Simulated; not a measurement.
# Al3SiSe: one candidate of a structure search, part 3 of 4

The task: take a trial cell of Al3SiSe to zero force and stress.

DFT PBE, scalar-relativistic, plane waves, PAW.

**4. Final relaxation**

The end of the coarse run is made exact in the group found at a tolerance of 0.06 Å and reduced to its primitive cell.

Input file input.yaml:

```yaml
crystal:
  lattice:
    - [3.5906685755, 0.0, 0.0]
    - [-1.7953342878, 3.109610203, 0.0]
    - [0.0, 0.0, 9.0558761419]
  atoms:
    - { symbol: Al, position: [0.0, 0.0, 0.9666362786] }
    - { symbol: Al, position: [0.0, 0.0, 0.3509952365] }
    - { symbol: Al, position: [0.3333333333, 0.6666666667, 0.7716859545] }
    - { symbol: Si, position: [0.3333333333, 0.6666666667, 0.505046103] }
    - { symbol: Se, position: [0.6666666667, 0.3333333333, 0.1506725874] }
basis:
  ecutwfc: 420
kpoints:
  mp_grid: { grid: [12, 12, 4] }
hamiltonian:
  xc: pbe
scf:
  occupations: { method: gaussian, width: 0.1 }
output:
  forces: true
  stress: true
  eigenvalues: true
relax:
  adjacent_minimum: "off"
  f_tol: 0.01
  max_steps: 80
  cell: { stress_tol: 0.05 }
```

Started as:

```console
> dft run input.yaml --threads 1 --pin off --max-ram 2560MiB --backend cpu --events-out ev --progress --plain --runs-dir out
```

The log of the run:

```text
Warning: RAYON_NUM_THREADS=1 ignored (pool sized by the plan → 1); use --threads N
Engine: dft, x86_64-unknown-linux-gnu
Pseudopotentials: kind: paw
Pseudopotential: Al, paw, valence charge 3, recommended cutoff 420 eV (normal), Al.paw
Pseudopotential: Si, paw, valence charge 4, recommended cutoff 420 eV (normal), Si.paw
Pseudopotential: Se, paw, valence charge 16, recommended cutoff 420 eV (normal), Se.paw
Functional definition: PBE
  parameter kappa = 0.804
  parameter beta = 0.06672455060314922
  exchange = pbe_x(kappa = kappa, mu = beta*pi^2/3)
  correlation = pbe_c(beta = beta)
Crystal: 5 atoms, lattice volume = 101.114 Å³
Basis set: ecut = 420 eV, 1963 PW (Γ), exchange–correlation on 50×50×128 points (8 copies of the dense FFT grid, shifted against one another)
Bands: 20, of which v1, the nominal top of the filled ones, is band 15 counted from 1 (14 counted from 0)
Symmetry: 6 space group operations
Space group: P3m1 (ITA 156), of the structure as read, at distance tolerance 4.7e-5 Å
k-points: 69 of 576 (time reversal used)
Non-local potential: Al, projectors of the file, l = 0: 2, l = 1: 2, l = 2: 1
Non-local potential: Si, projectors of the file, l = 0: 2, l = 1: 2, l = 2: 2
Non-local potential: Se, projectors of the file, l = 0: 2, l = 1: 2, l = 2: 3, l = 3: 1
PAW form: soft (Blöchl's): semilocal exchange-correlation on the pseudo side does not see the compensation charge
PAW one-centre angular grid: Al, 110 points (default); XC on 64 Gauss nodes
PAW one-centre angular grid: Si, 110 points (default); XC on 64 Gauss nodes
PAW one-centre angular grid: Se, 590 points (default); XC on 64 Gauss nodes
Initial density: superposition of atomic densities (neutral atoms: chi_scale 0, normalization atom), corrected by the library's trained network
Initial wavefunctions: pseudopotential atomic-orbital guess
Functional: x = pbe(κ = 0.804, μ = 0.2195149727645171), c = pbe(β = 0.06672455060314922)
SCF iter   1: F=—  HF=-7717.026930 eV  |F-HF|=—  |Δ(HF+E_count)|=         —  Δρ=3.24e-3  dr2=4.73e-2  ethr=1.77e-3  ⟨swp⟩=6.3  Hψ=7686  notcnv=0
preconditioner: auto → Kerker (q_TF=auto, 2.216 Å⁻¹)  [metal: Δε(μ)=0.034 eV  Ē_g=7.722 eV  σ=0.100 eV  W_gap=0.19  n_scr=24 (ndim 8)  ℏωp=16.1 eV  f_vac=0.000  D(μ)=1.73/eV (n_scr^D=4)]
SCF iter   2: F=—  HF=-7717.022542 eV  |F-HF|=—  |Δ(HF+E_count)|=   4.39e-3  Δρ=1.86e-3  dr2=1.85e-2  ethr=1.63e-4  ⟨swp⟩=1.0  Hψ=1932  notcnv=0
SCF iter   3: F=—  HF=-7717.019761 eV  |F-HF|=—  |Δ(HF+E_count)|=   2.78e-3  Δρ=5.12e-4  dr2=1.59e-3  ethr=6.38e-5  ⟨swp⟩=2.2  Hψ=1615  notcnv=0
SCF iter   4: F=—  HF=-7717.019456 eV  |F-HF|=—  |Δ(HF+E_count)|=   3.05e-4  Δρ=2.87e-4  dr2=2.13e-4  ethr=5.49e-6  ⟨swp⟩=2.3  Hψ=2281  notcnv=0
SCF iter   5: F=—  HF=-7717.019416 eV  |F-HF|=—  |Δ(HF+E_count)|=   3.98e-5  Δρ=8.58e-5  dr2=1.54e-5  ethr=7.36e-7  ⟨swp⟩=2.6  Hψ=2356  notcnv=0
SCF iter   6: F=—  HF=-7717.019408 eV  |F-HF|=—  |Δ(HF+E_count)|=   8.65e-6  Δρ=2.68e-5  dr2=2.54e-6  ethr=5.30e-8  ⟨swp⟩=2.3  Hψ=2201  notcnv=0  defer=7
SCF iter   7: F=—  HF=-7717.019408 eV  |F-HF|=—  |Δ(HF+E_count)|=   4.51e-8  Δρ=7.82e-6  dr2=2.28e-7  ethr=8.76e-9  ⟨swp⟩=2.5  Hψ=2286  notcnv=0  defer=7
SCF iter   8: F=-7717.019408 eV  HF=-7717.019408 eV  |F-HF|=1.13e-8  |Δ(HF+E_count)|=   1.77e-8  Δρ=2.27e-6  dr2=1.99e-8  ethr=3.45e-10  ⟨swp⟩=7.2  Hψ=5799  notcnv=0
SCF 1 converged in 8 iterations: F = -7717.019408 eV  dr2 = 1.99e-8
relax step   1: F+E_penalty+E_count = -7717.01940771 eV  Δ(F+E_penalty+E_count) = +0.000e0 eV  max|allowed force component| = 1.942e-1 eV/Å  Δτ_max = 0.0000 Å  P = -0.008 GPa  Ω = 101.114 Å³  (8 SCF iters, dr2 threshold 1.00e-7 eV, accepted)
Crystal: 5 atoms, lattice volume = 101.200 Å³
Initial density: handed on by an earlier stage of this run
Initial wavefunctions: those handed on with the density
iter 1 solved again at ethr=5.04e-6 eV; its pass at ethr=3.10e-3 eV (dr2=1.46e-3 eV) is discarded
SCF iter   1: F=—  HF=-7717.022159 eV  |F-HF|=—  |Δ(HF+E_count)|=         —  Δρ=1.18e-3  dr2=1.51e-3  ethr=5.04e-6  ⟨swp⟩=2.3  Hψ=7722  notcnv=0
preconditioner: auto → Kerker (q_TF=auto, 2.215 Å⁻¹)  [metal: Δε(μ)=0.046 eV  Ē_g=7.737 eV  σ=0.100 eV  W_gap=0.25  n_scr=24 (ndim 8)  ℏωp=16.1 eV  f_vac=0.000  D(μ)=1.85/eV (n_scr^D=4)]
SCF iter   2: F=—  HF=-7717.021979 eV  |F-HF|=—  |Δ(HF+E_count)|=   1.80e-4  Δρ=6.47e-4  dr2=4.00e-4  ethr=5.04e-6  ⟨swp⟩=1.0  Hψ=1380  notcnv=0
SCF iter   3: F=—  HF=-7717.021940 eV  |F-HF|=—  |Δ(HF+E_count)|=   3.91e-5  Δρ=9.31e-5  dr2=1.19e-5  ethr=1.38e-6  ⟨swp⟩=2.3  Hψ=2377  notcnv=0
SCF iter   4: F=—  HF=-7717.021940 eV  |F-HF|=—  |Δ(HF+E_count)|=   1.77e-7  Δρ=2.08e-5  dr2=1.58e-6  ethr=4.11e-8  ⟨swp⟩=2.0  Hψ=2017  notcnv=0
SCF iter   5: F=-7717.021940 eV  HF=-7717.021940 eV  |F-HF|=4.09e-7  |Δ(HF+E_count)|=   3.03e-8  Δρ=1.00e-5  dr2=4.05e-7  ethr=1.72e-9  ⟨swp⟩=5.6  Hψ=6457  notcnv=0
SCF 2 converged in 5 iterations: F = -7717.021940 eV  dr2 = 4.05e-7
relax step   2: F+E_penalty+E_count = -7717.02193967 eV  Δ(F+E_penalty+E_count) = -2.532e-3 eV  max|allowed force component| = 1.087e-1 eV/Å  Δτ_max = 0.0220 Å  P = +0.053 GPa  Ω = 101.200 Å³  energy of the carried Pulay correction = -1.707e-5 eV  (5 SCF iters, dr2 threshold 5.00e-7 eV, accepted)
Crystal: 5 atoms, lattice volume = 101.328 Å³
Basis set: ecut = 420 eV, 1951 PW (Γ), exchange–correlation on 50×50×128 points (8 copies of the dense FFT grid, shifted against one another)
iter 1 solved again at ethr=5.40e-6 eV; its pass at ethr=3.10e-3 eV (dr2=1.56e-3 eV) is discarded
SCF iter   1: F=—  HF=-7717.022951 eV  |F-HF|=—  |Δ(HF+E_count)|=         —  Δρ=5.15e-4  dr2=1.57e-3  ethr=5.40e-6  ⟨swp⟩=1.3  Hψ=7126  notcnv=0
preconditioner: auto → Kerker (q_TF=auto, 2.215 Å⁻¹)  [metal: Δε(μ)=0.028 eV  Ē_g=7.739 eV  σ=0.100 eV  W_gap=0.16  n_scr=24 (ndim 8)  ℏωp=16.1 eV  f_vac=0.000  D(μ)=1.80/eV (n_scr^D=4)]
SCF iter   2: F=—  HF=-7717.022817 eV  |F-HF|=—  |Δ(HF+E_count)|=   1.34e-4  Δρ=2.77e-4  dr2=3.88e-4  ethr=5.40e-6  ⟨swp⟩=1.0  Hψ=1380  notcnv=0
SCF iter   3: F=—  HF=-7717.022772 eV  |F-HF|=—  |Δ(HF+E_count)|=   4.45e-5  Δρ=4.88e-5  dr2=6.69e-6  ethr=1.34e-6  ⟨swp⟩=1.1  Hψ=1385  notcnv=0
SCF iter   4: F=-7717.022771 eV  HF=-7717.022772 eV  |F-HF|=1.82e-7  |Δ(HF+E_count)|=   7.39e-7  Δρ=1.11e-5  dr2=1.42e-7  ethr=1.72e-9  ⟨swp⟩=6.5  Hψ=6822  notcnv=0
SCF 3 converged in 4 iterations: F = -7717.022771 eV  dr2 = 1.42e-7
relax step   3: F+E_penalty+E_count = -7717.02277146 eV  Δ(F+E_penalty+E_count) = -8.318e-4 eV  max|allowed force component| = 4.080e-2 eV/Å  Δτ_max = 0.0100 Å  P = +0.012 GPa  Ω = 101.328 Å³  energy of the carried Pulay correction = -4.232e-5 eV  (4 SCF iters, dr2 threshold 5.00e-7 eV, accepted)
Crystal: 5 atoms, lattice volume = 101.325 Å³
iter 1 solved again at ethr=1.46e-6 eV; its pass at ethr=3.10e-3 eV (dr2=4.22e-4 eV) is discarded
SCF iter   1: F=—  HF=-7717.022991 eV  |F-HF|=—  |Δ(HF+E_count)|=         —  Δρ=2.37e-4  dr2=4.26e-4  ethr=1.46e-6  ⟨swp⟩=1.1  Hψ=6903  notcnv=0
preconditioner: auto → Kerker (q_TF=auto, 2.215 Å⁻¹)  [metal: Δε(μ)=0.029 eV  Ē_g=7.738 eV  σ=0.100 eV  W_gap=0.16  n_scr=24 (ndim 8)  ℏωp=16.1 eV  f_vac=0.000  D(μ)=1.81/eV (n_scr^D=4)]
SCF iter   2: F=—  HF=-7717.022956 eV  |F-HF|=—  |Δ(HF+E_count)|=   3.52e-5  Δρ=1.17e-4  dr2=8.98e-5  ethr=1.46e-6  ⟨swp⟩=1.0  Hψ=1380  notcnv=0
SCF iter   3: F=—  HF=-7717.022943 eV  |F-HF|=—  |Δ(HF+E_count)|=   1.26e-5  Δρ=2.72e-5  dr2=2.44e-6  ethr=3.10e-7  ⟨swp⟩=1.0  Hψ=1381  notcnv=0
SCF iter   4: F=—  HF=-7717.022943 eV  |F-HF|=—  |Δ(HF+E_count)|=   2.69e-7  Δρ=9.44e-6  dr2=2.18e-7  ethr=8.42e-9  ⟨swp⟩=2.8  Hψ=2402  notcnv=0
SCF iter   5: F=-7717.022943 eV  HF=-7717.022943 eV  |F-HF|=5.02e-8  |Δ(HF+E_count)|=   1.20e-7  Δρ=3.89e-6  dr2=6.99e-8  ethr=3.59e-10  ⟨swp⟩=4.7  Hψ=5227  notcnv=0
SCF 4 converged in 5 iterations: F = -7717.022943 eV  dr2 = 6.99e-8
relax step   4: F+E_penalty+E_count = -7717.02294283 eV  Δ(F+E_penalty+E_count) = -1.714e-4 eV  max|allowed force component| = 2.715e-2 eV/Å  Δτ_max = 0.0033 Å  P = +0.003 GPa  Ω = 101.325 Å³  energy of the carried Pulay correction = -4.165e-5 eV  (5 SCF iters, dr2 threshold 1.04e-7 eV, accepted)
Crystal: 5 atoms, lattice volume = 101.279 Å³
iter 1 solved again at ethr=1.43e-6 eV; its pass at ethr=3.10e-3 eV (dr2=4.16e-4 eV) is discarded
SCF iter   1: F=—  HF=-7717.023094 eV  |F-HF|=—  |Δ(HF+E_count)|=         —  Δρ=2.80e-4  dr2=4.11e-4  ethr=1.43e-6  ⟨swp⟩=1.2  Hψ=6932  notcnv=0
preconditioner: auto → Kerker (q_TF=auto, 2.215 Å⁻¹)  [metal: Δε(μ)=0.028 eV  Ē_g=7.741 eV  σ=0.100 eV  W_gap=0.16  n_scr=24 (ndim 8)  ℏωp=16.1 eV  f_vac=0.000  D(μ)=1.80/eV (n_scr^D=4)]
SCF iter   2: F=—  HF=-7717.023063 eV  |F-HF|=—  |Δ(HF+E_count)|=   3.06e-5  Δρ=1.45e-4  dr2=9.78e-5  ethr=1.42e-6  ⟨swp⟩=1.0  Hψ=1380  notcnv=0
SCF iter   3: F=—  HF=-7717.023052 eV  |F-HF|=—  |Δ(HF+E_count)|=   1.12e-5  Δρ=2.96e-5  dr2=3.47e-6  ethr=3.37e-7  ⟨swp⟩=1.0  Hψ=1380  notcnv=0
SCF iter   4: F=—  HF=-7717.023052 eV  |F-HF|=—  |Δ(HF+E_count)|=   1.36e-7  Δρ=9.39e-6  dr2=3.02e-7  ethr=1.20e-8  ⟨swp⟩=2.5  Hψ=2043  notcnv=0
SCF iter   5: F=—  HF=-7717.023052 eV  |F-HF|=—  |Δ(HF+E_count)|=   6.04e-8  Δρ=4.24e-6  dr2=9.43e-8  ethr=1.59e-10  ⟨swp⟩=4.8  Hψ=5479  notcnv=0
SCF iter   6: F=-7717.023052 eV  HF=-7717.023052 eV  |F-HF|=6.11e-9  |Δ(HF+E_count)|=   2.12e-8  Δρ=1.86e-6  dr2=1.06e-8  ethr=1.59e-10  ⟨swp⟩=4.0  Hψ=4492  notcnv=0
SCF 5 converged in 6 iterations: F = -7717.023052 eV  dr2 = 1.06e-8
relax step   5: F+E_penalty+E_count = -7717.02305177 eV  Δ(F+E_penalty+E_count) = -1.089e-4 eV  max|allowed force component| = 2.054e-2 eV/Å  Δτ_max = 0.0045 Å  P = +0.062 GPa  Ω = 101.279 Å³  energy of the carried Pulay correction = -3.265e-5 eV  (6 SCF iters, dr2 threshold 4.61e-8 eV, accepted)
Crystal: 5 atoms, lattice volume = 101.405 Å³
Basis set: ecut = 420 eV, 1975 PW (Γ), exchange–correlation on 50×50×128 points (8 copies of the dense FFT grid, shifted against one another)
iter 1 solved again at ethr=3.64e-6 eV; its pass at ethr=3.10e-3 eV (dr2=1.06e-3 eV) is discarded
SCF iter   1: F=—  HF=-7717.023227 eV  |F-HF|=—  |Δ(HF+E_count)|=         —  Δρ=3.63e-4  dr2=1.05e-3  ethr=3.64e-6  ⟨swp⟩=1.0  Hψ=6897  notcnv=0
preconditioner: auto → Kerker (q_TF=auto, 2.215 Å⁻¹)  [metal: Δε(μ)=0.053 eV  Ē_g=7.736 eV  σ=0.100 eV  W_gap=0.28  n_scr=24 (ndim 8)  ℏωp=16.1 eV  f_vac=0.000  D(μ)=1.80/eV (n_scr^D=4)]
SCF iter   2: F=—  HF=-7717.023146 eV  |F-HF|=—  |Δ(HF+E_count)|=   8.11e-5  Δρ=1.69e-4  dr2=2.13e-4  ethr=3.62e-6  ⟨swp⟩=1.0  Hψ=1380  notcnv=0
SCF iter   3: F=—  HF=-7717.023127 eV  |F-HF|=—  |Δ(HF+E_count)|=   1.91e-5  Δρ=3.35e-5  dr2=3.67e-6  ethr=7.36e-7  ⟨swp⟩=1.0  Hψ=1380  notcnv=0
SCF iter   4: F=—  HF=-7717.023120 eV  |F-HF|=—  |Δ(HF+E_count)|=   7.48e-6  Δρ=8.65e-6  dr2=2.04e-7  ethr=1.27e-8  ⟨swp⟩=2.0  Hψ=1625  notcnv=0
SCF iter   5: F=-7717.023120 eV  HF=-7717.023120 eV  |F-HF|=1.84e-8  |Δ(HF+E_count)|=  4.07e-10  Δρ=2.28e-6  dr2=1.56e-8  ethr=9.10e-11  ⟨swp⟩=5.1  Hψ=5851  notcnv=0
SCF 6 converged in 5 iterations: F = -7717.023120 eV  dr2 = 1.56e-8
relax step   6: F+E_penalty+E_count = -7717.02311967 eV  Δ(F+E_penalty+E_count) = -6.791e-5 eV  max|allowed force component| = 5.180e-3 eV/Å  Δτ_max = 0.0054 Å  P = +0.048 GPa  Ω = 101.405 Å³  energy of the carried Pulay correction = -5.759e-5 eV  (5 SCF iters, dr2 threshold 2.64e-8 eV, accepted)
Crystal: 5 atoms, lattice volume = 101.502 Å³
iter 1 solved again at ethr=1.51e-7 eV; its pass at ethr=3.10e-3 eV (dr2=4.38e-5 eV) is discarded
SCF iter   1: F=—  HF=-7717.023126 eV  |F-HF|=—  |Δ(HF+E_count)|=         —  Δρ=8.99e-5  dr2=4.43e-5  ethr=1.51e-7  ⟨swp⟩=1.2  Hψ=6919  notcnv=0
preconditioner: auto → Kerker (q_TF=auto, 2.214 Å⁻¹)  [metal: Δε(μ)=0.025 eV  Ē_g=7.732 eV  σ=0.100 eV  W_gap=0.14  n_scr=24 (ndim 8)  ℏωp=16.1 eV  f_vac=0.000  D(μ)=1.82/eV (n_scr^D=4)]
SCF iter   2: F=—  HF=-7717.023118 eV  |F-HF|=—  |Δ(HF+E_count)|=   8.27e-6  Δρ=5.12e-5  dr2=1.86e-5  ethr=1.51e-7  ⟨swp⟩=1.0  Hψ=1380  notcnv=0
SCF iter   3: F=—  HF=-7717.023115 eV  |F-HF|=—  |Δ(HF+E_count)|=   2.70e-6  Δρ=1.23e-5  dr2=1.03e-6  ethr=6.40e-8  ⟨swp⟩=1.8  Hψ=1466  notcnv=0
SCF iter   4: F=—  HF=-7717.023114 eV  |F-HF|=—  |Δ(HF+E_count)|=   1.28e-6  Δρ=5.78e-6  dr2=6.74e-8  ethr=3.54e-9  ⟨swp⟩=2.9  Hψ=2418  notcnv=0
SCF iter   5: F=—  HF=-7717.023114 eV  |F-HF|=—  |Δ(HF+E_count)|=   3.29e-8  Δρ=2.68e-6  dr2=1.67e-8  ethr=3.48e-11  ⟨swp⟩=4.3  Hψ=4837  notcnv=0
SCF iter   6: F=-7717.023114 eV  HF=-7717.023114 eV  |F-HF|=8.33e-10  |Δ(HF+E_count)|=   1.15e-9  Δρ=6.29e-7  dr2=1.61e-9  ethr=3.48e-11  ⟨swp⟩=4.0  Hψ=4232  notcnv=0
SCF 7 converged in 6 iterations: F = -7717.023114 eV  dr2 = 1.61e-9
relax step   7: F+E_penalty+E_count = -7717.02311377 eV  Δ(F+E_penalty+E_count) = +5.900e-6 eV  max|allowed force component| = 3.016e-3 eV/Å  Δτ_max = 0.0012 Å  P = -0.015 GPa  Ω = 101.502 Å³  energy of the carried Pulay correction = -7.673e-5 eV  (6 SCF iters, dr2 threshold 1.01e-8 eV, accepted)
Initial wavefunctions: pseudopotential atomic-orbital guess (no wavefunctions were taken with the density)
iter 1 solved again at ethr=1.46e-7 eV; its pass at ethr=3.10e-3 eV (dr2=4.23e-5 eV) is discarded
SCF iter   1: F=—  HF=-7717.023140 eV  |F-HF|=—  |Δ(HF+E_count)|=         —  Δρ=7.59e-5  dr2=1.34e-7  ethr=1.46e-7  ⟨swp⟩=2.9  Hψ=10873  notcnv=0
SCF iter   2: F=—  HF=-7717.023170 eV  |F-HF|=—  |Δ(HF+E_count)|=   2.97e-5  Δρ=3.84e-5  dr2=3.30e-8  ethr=4.61e-10  ⟨swp⟩=2.0  Hψ=2074  notcnv=0
SCF iter   3: F=—  HF=-7717.023182 eV  |F-HF|=—  |Δ(HF+E_count)|=   1.19e-5  Δρ=3.10e-6  dr2=9.79e-10  ethr=1.14e-10  ⟨swp⟩=2.0  Hψ=1746  notcnv=0
SCF iter   4: F=—  HF=-7717.023182 eV  |F-HF|=—  |Δ(HF+E_count)|=   7.62e-8  Δρ=2.85e-7  dr2=2.80e-10  ethr=3.38e-12  ⟨swp⟩=2.6  Hψ=2384  notcnv=0
SCF iter   5: F=—  HF=-7717.023182 eV  |F-HF|=—  |Δ(HF+E_count)|=  6.37e-12  Δρ=1.54e-7  dr2=1.02e-10  ethr=1.00e-12  ⟨swp⟩=1.0  Hψ=1380  notcnv=0
SCF iter   6: F=-7717.023182 eV  HF=-7717.023182 eV  |F-HF|=1.27e-11  |Δ(HF+E_count)|=    0.00e0  Δρ=4.80e-8  dr2=1.74e-11  ethr=1.00e-12  ⟨swp⟩=4.3  Hψ=4270  notcnv=0
SCF 8 converged in 6 iterations: F = -7717.023182 eV  dr2 = 1.74e-11
relax step   8: F+E_penalty+E_count = -7717.02318190 eV  Δ(F+E_penalty+E_count) = -6.813e-5 eV  max|allowed force component| = 3.017e-3 eV/Å  Δτ_max = 0.0000 Å  P = -0.015 GPa  Ω = 101.502 Å³  stress off target by 1.95e-2 GPa  SCF on the basis re-selected at this cell (its energy is not comparable with the rows above)  (6 SCF iters)
basis re-selected at this cell: Δ(F+E_penalty+E_count) = -6.813e-5 eV, ΔP = +0.001 GPa vs the last step (what re-selecting the basis moved, of the pressure what is left beyond the Pulay correction that the steps carried, after the strain that the cell walked since its last selection, with what the two solves' SCF thresholds leave and, on support functions, any second-order correction that the steps lacked; it is no measure of the basis error at this ecutwfc). This SCF's stress stands 1.95e-2 GPa from its target on what of the cell is left free (relax.cell.stress_tol is 5.00e-2 GPa) and its largest allowed force component is 3.02e-3 eV/Å (relax.f_tol is 1.00e-2 eV/Å): within both
SCF converged after 6 iterations
Free energy (F): -7717.023182 eV
Harris-Foulkes:  -7717.023182 eV  (|F-HF|=1.27e-11)
Internal energy: -7717.014094 eV  (E = F + TS)
E sigma→0 (E₀):  -7717.018638 eV
Entropy (-TS):   -0.009088 eV (-1.818 meV/atom)
Fermi energy:    7.136515 eV
--- Per-component energies (eV) ---
  E_band       = -379.037167
  E_kinetic    = 222.867581
  E_local      = -3846.766796  (includes V_loc(G=0)·N_el)
  E_nonlocal   = -538.011200
  E_hartree    = 1903.097932
  E_xc         = -276.517297
  E_vxc        = -229.081525  (∫ρ·V_xc dr)
  E_paw        = -3825.707854  (= ΣΔE_a)
  E_vpaw       = 205.759717  (= ΣTr[D̂ρ^β])
  E_aug_tail   = -0.000588  (compensation charges beyond the density's cutoff)
  E_ewald      = -1355.975872
  E_smearing   = -0.009088  (= −TS)
  E_closure    = -0.000000  (closes the sum)
  Σ components = -7717.023182   (vs F -7717.023182, Δ=0.00e0)
--- Forces (eV/Å), atoms counted from 1 ---
  atom   1  Al     0.00000000    -0.00000000    -0.00100049
  atom   2  Al    -0.00000000     0.00000000     0.00181990
  atom   3  Al     0.00000000    -0.00000000     0.00100736
  atom   4  Si     0.00000000    -0.00000000    -0.00301682
  atom   5  Se    -0.00000000     0.00000000     0.00119201
  max |Σ_I F_I| component: 1.94e-6 eV/Å
--- Stress (GPa, compression-positive) ---
       -0.012114      -0.000000      -0.000000
       -0.000000      -0.012114       0.000000
       -0.000000       0.000000      -0.019542
  P = ⅓ Tr σ = -0.0146 GPa (-0.146 kbar)
--- Band table (eV; the first three rows and the last of 69) ---
  k-point 0: bands = ["-41.3604", "-41.3544", "-41.3544", "-41.3304", "-41.3304", "-7.9077", "-2.9178", "-1.5159", "2.3841", "2.7589", "5.4077", "5.4077", "8.6226", "8.9934", "8.9934", "9.9065", "11.1748", "11.1748", "11.7536", "12.1347"]
  k-point 1: bands = ["-41.3604", "-41.3544", "-41.3544", "-41.3304", "-41.3304", "-7.9069", "-3.0176", "-1.1887", "1.2190", "4.0893", "5.4079", "5.4079", "7.8052", "9.0022", "9.0022", "9.9889", "11.0714", "11.0714", "11.9793", "12.0819"]
  k-point 2: bands = ["-41.3604", "-41.3544", "-41.3544", "-41.3304", "-41.3304", "-7.9060", "-3.0983", "-0.7284", "0.4649", "5.1584", "5.4081", "5.4081", "6.8031", "9.0112", "9.0112", "10.0227", "10.9839", "10.9839", "12.0339", "12.0339"]
  k-point 68: bands = ["-41.3597", "-41.3548", "-41.3547", "-41.3297", "-41.3295", "-6.4319", "-0.0612", "0.1722", "1.4445", "2.1152", "2.4287", "4.0362", "4.4042", "4.7731", "4.9532", "5.8296", "6.8869", "11.2451", "11.4562", "11.6858"]
--- Relaxed structure (7 steps of the walk, 7 accepted, 1 SCFs on fresh bases) ---
  F+E_penalty+E_count = -7717.02318190 eV   max|allowed force component| = 3.017e-3 eV/Å   (the final SCF, on the basis selected at the relaxed cell)
  cell:  # Å, volume = 101.5022 Å³
    - [3.601980426642628, 2.895836194419935e-11, -7.370927259739476e-31]
    - [-1.8009902133463929, 3.119406553392347, 1.4763407057158623e-30]
    - [-1.8584933094311196e-30, 3.225229981030034e-30, 9.033623170461464]
  atoms:
    - { symbol: Al, position: [-1.4802973661453342e-17, -3.330669073907884e-17, 0.9659520421644735] }
    - { symbol: Al, position: [-1.4802973661453348e-17, -3.330669073907478e-17, 0.35302041518180627] }
    - { symbol: Al, position: [0.3333333333333333, 0.6666666666666666, 0.7733298026499608] }
    - { symbol: Si, position: [0.3333333333333333, 0.6666666666666666, 0.5048968261053524] }
    - { symbol: Se, position: [0.6666666666666667, 0.33333333333333337, 0.1478370738984075] }
```

Run time: 3.2 min. Hardware: 1 thread of Intel Xeon at 2.50GHz (Skylake/Cascade Lake), shared host; peak memory 0.45 GiB.

The steps of the relaxation:

```csv
step,energy from step 1 (eV/cell),largest force component (eV/Å),pressure (GPa),volume (Å³)
1,0.0000,0.1942,-0.01,101.11
2,-0.0025,0.1087,0.05,101.20
3,-0.0034,0.0408,0.01,101.33
4,-0.0035,0.0272,0.00,101.32
5,-0.0036,0.0205,0.06,101.28
6,-0.0037,0.0052,0.05,101.41
7,-0.0037,0.0030,-0.02,101.50
8,-0.0038,0.0030,-0.01,101.50
```

Step 1 is the start. Step 8 repeats the geometry before it on a plane-wave basis chosen anew for that cell, so its energy need not be comparable with the rows above.

|  | before | after | change |
| --- | --- | --- | --- |
| a (Å) | 3.591 | 3.602 | +0.3 % |
| b (Å) | 3.591 | 3.602 | +0.3 % |
| c (Å) | 9.056 | 9.034 | -0.2 % |
| volume (Å³/atom) | 20.22 | 20.30 | +0.4 % |
| shortest distance (Å) | 2.415 | 2.425 | +0.4 % |
| space group (0.01 Å) | P3m1 | P3m1 | same |

The run keeps the 6 symmetry operations of the start, so it could not have lowered the symmetry.

(Part 3 of 4 ends here.)
